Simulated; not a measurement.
**Sn3W: what a guessed cell relaxes into**

Where does this trial cell of Sn3W go when cell and atoms are let free?

Program: an electronic-structure code. Level of theory: DFT PBE, scalar-relativistic, plane waves, PAW. These are calculated values, not measurements.

1 further run of the same task is left out (it didn't finish).

## Step 1: The starting structure

The structure is trigonal, space group R-3c (No. 167). Conventional cell: a = 6.287 Å, b = 6.287 Å, c = 17.636 Å, α = 90.00°, β = 90.00°, γ = 120.00°. Around Sn (site symmetry 2) lie 2 W at 2.56 Å. W (site symmetry -3) is surrounded by 6 Sn at 2.56 Å.

Structure file:

```xyz
8
Lattice="3.1437 1.8150 5.8788 -3.1437 1.8150 5.8788 0.0000 -3.6300 5.8788" Properties=species:S:1:pos:R:3 pbc="T T T"
Sn   -2.0968    0.0018   10.2879
Sn    1.0500    1.8150   10.2879
Sn    1.0469   -1.8168   10.2879
Sn    2.0968   -0.0018    7.3485
Sn   -1.0500   -1.8150    7.3485
Sn   -1.0469    1.8168    7.3485
W     0.0000    0.0000    8.8182
W     0.0000    0.0000    0.0000
```

A structure generator made this guess: species swapped into a database cell of IrF3 (R-3c, No. 167), with W on the Ir sites and Sn on the F sites. Its size is a rough estimate.

## Step 2: The guess as it stands, on a coarse mesh

The input, input.yaml:

```yaml
crystal:
  lattice:
    - [3.14370309, 1.81501783, 5.87879159]
    - [-3.14370309, 1.81501783, 5.87879159]
    - [0.0, -3.63003566, 5.87879159]
  atoms:
    - { symbol: Sn, position: [0.25, 0.917, 0.583] }
    - { symbol: Sn, position: [0.917, 0.583, 0.25] }
    - { symbol: Sn, position: [0.583, 0.25, 0.917] }
    - { symbol: Sn, position: [0.75, 0.083, 0.417] }
    - { symbol: Sn, position: [0.083, 0.417, 0.75] }
    - { symbol: Sn, position: [0.417, 0.75, 0.083] }
    - { symbol: W, position: [0.5, 0.5, 0.5] }
    - { symbol: W, position: [0.0, 0.0, 0.0] }
basis:
  ecutwfc: 420
kpoints:
  mp_grid: { grid: [3, 3, 3] }
hamiltonian:
  xc: pbe
scf:
  occupations: { method: gaussian, width: 0.1 }
  lower_state_search: "off"
output:
  forces: true
  stress: true
  eigenvalues: true
```

The run is started by

```
$ dft run input.yaml --threads 1 --pin off --max-ram 2560MiB --backend cpu --events-out ev --progress --plain --runs-dir out
```

What it wrote (excerpt; [...] marks lines left out):

```text
Warning: RAYON_NUM_THREADS=1 ignored (pool sized by the plan → 1); use --threads N
[...]
Pseudopotentials: kind: paw
Pseudopotential: Sn, paw, valence charge 14, recommended cutoff 420 eV (normal), Sn.paw
Pseudopotential: W, paw, valence charge 14, recommended cutoff 420 eV (normal), W.paw
Functional definition: PBE
[...]
Crystal: 8 atoms, lattice volume = 201.262 Å³
Basis set: ecut = 420 eV, 3961 PW (Γ), exchange–correlation on 96×96×96 points (8 copies of the dense FFT grid, shifted against one another)
Bands: 68, of which v1, the nominal top of the filled ones, is band 56 counted from 1 (55 counted from 0)
Symmetry: 12 space group operations
Space group: R-3c (ITA 167), of the structure as read, at distance tolerance 5.9e-5 Å
[...]
Entropy (-TS):   -0.041899 eV (-5.237 meV/atom)
Fermi energy:    11.849477 eV
[...]
--- Forces (eV/Å), atoms counted from 1 ---
  atom   1  Sn    -0.38288116     0.66316962    -0.00000000
  atom   2  Sn     0.76576231     0.00000000     0.00000000
  atom   3  Sn    -0.38288116    -0.66316962    -0.00000000
  atom   4  Sn     0.38288116    -0.66316962     0.00000000
  atom   5  Sn    -0.76576231     0.00000000    -0.00000000
  atom   6  Sn     0.38288116     0.66316962     0.00000000
  atom   7  W      0.00000000     0.00000000     0.00000000
  atom   8  W     -0.00000000     0.00000000    -0.00000000
[...]
--- Stress (GPa, compression-positive) ---
       11.355908       0.000000       0.000000
        0.000000      11.355908       0.000000
        0.000000       0.000000      18.804593
  P = ⅓ Tr σ = 13.8388 GPa (138.388 kbar)
--- Band table (eV; the first three rows and the last of 6) ---
[...]
```

It took 12 s on 1 thread of Intel Xeon at 2.50GHz (Skylake/Cascade Lake), shared host; peak memory 0.51 GiB.

From the probe: pressure 13.8 GPa, largest force 0.77 eV/Å, gap on this mesh none (metal). A cheap, loose relaxation comes first.

[end of part 1 of 4]
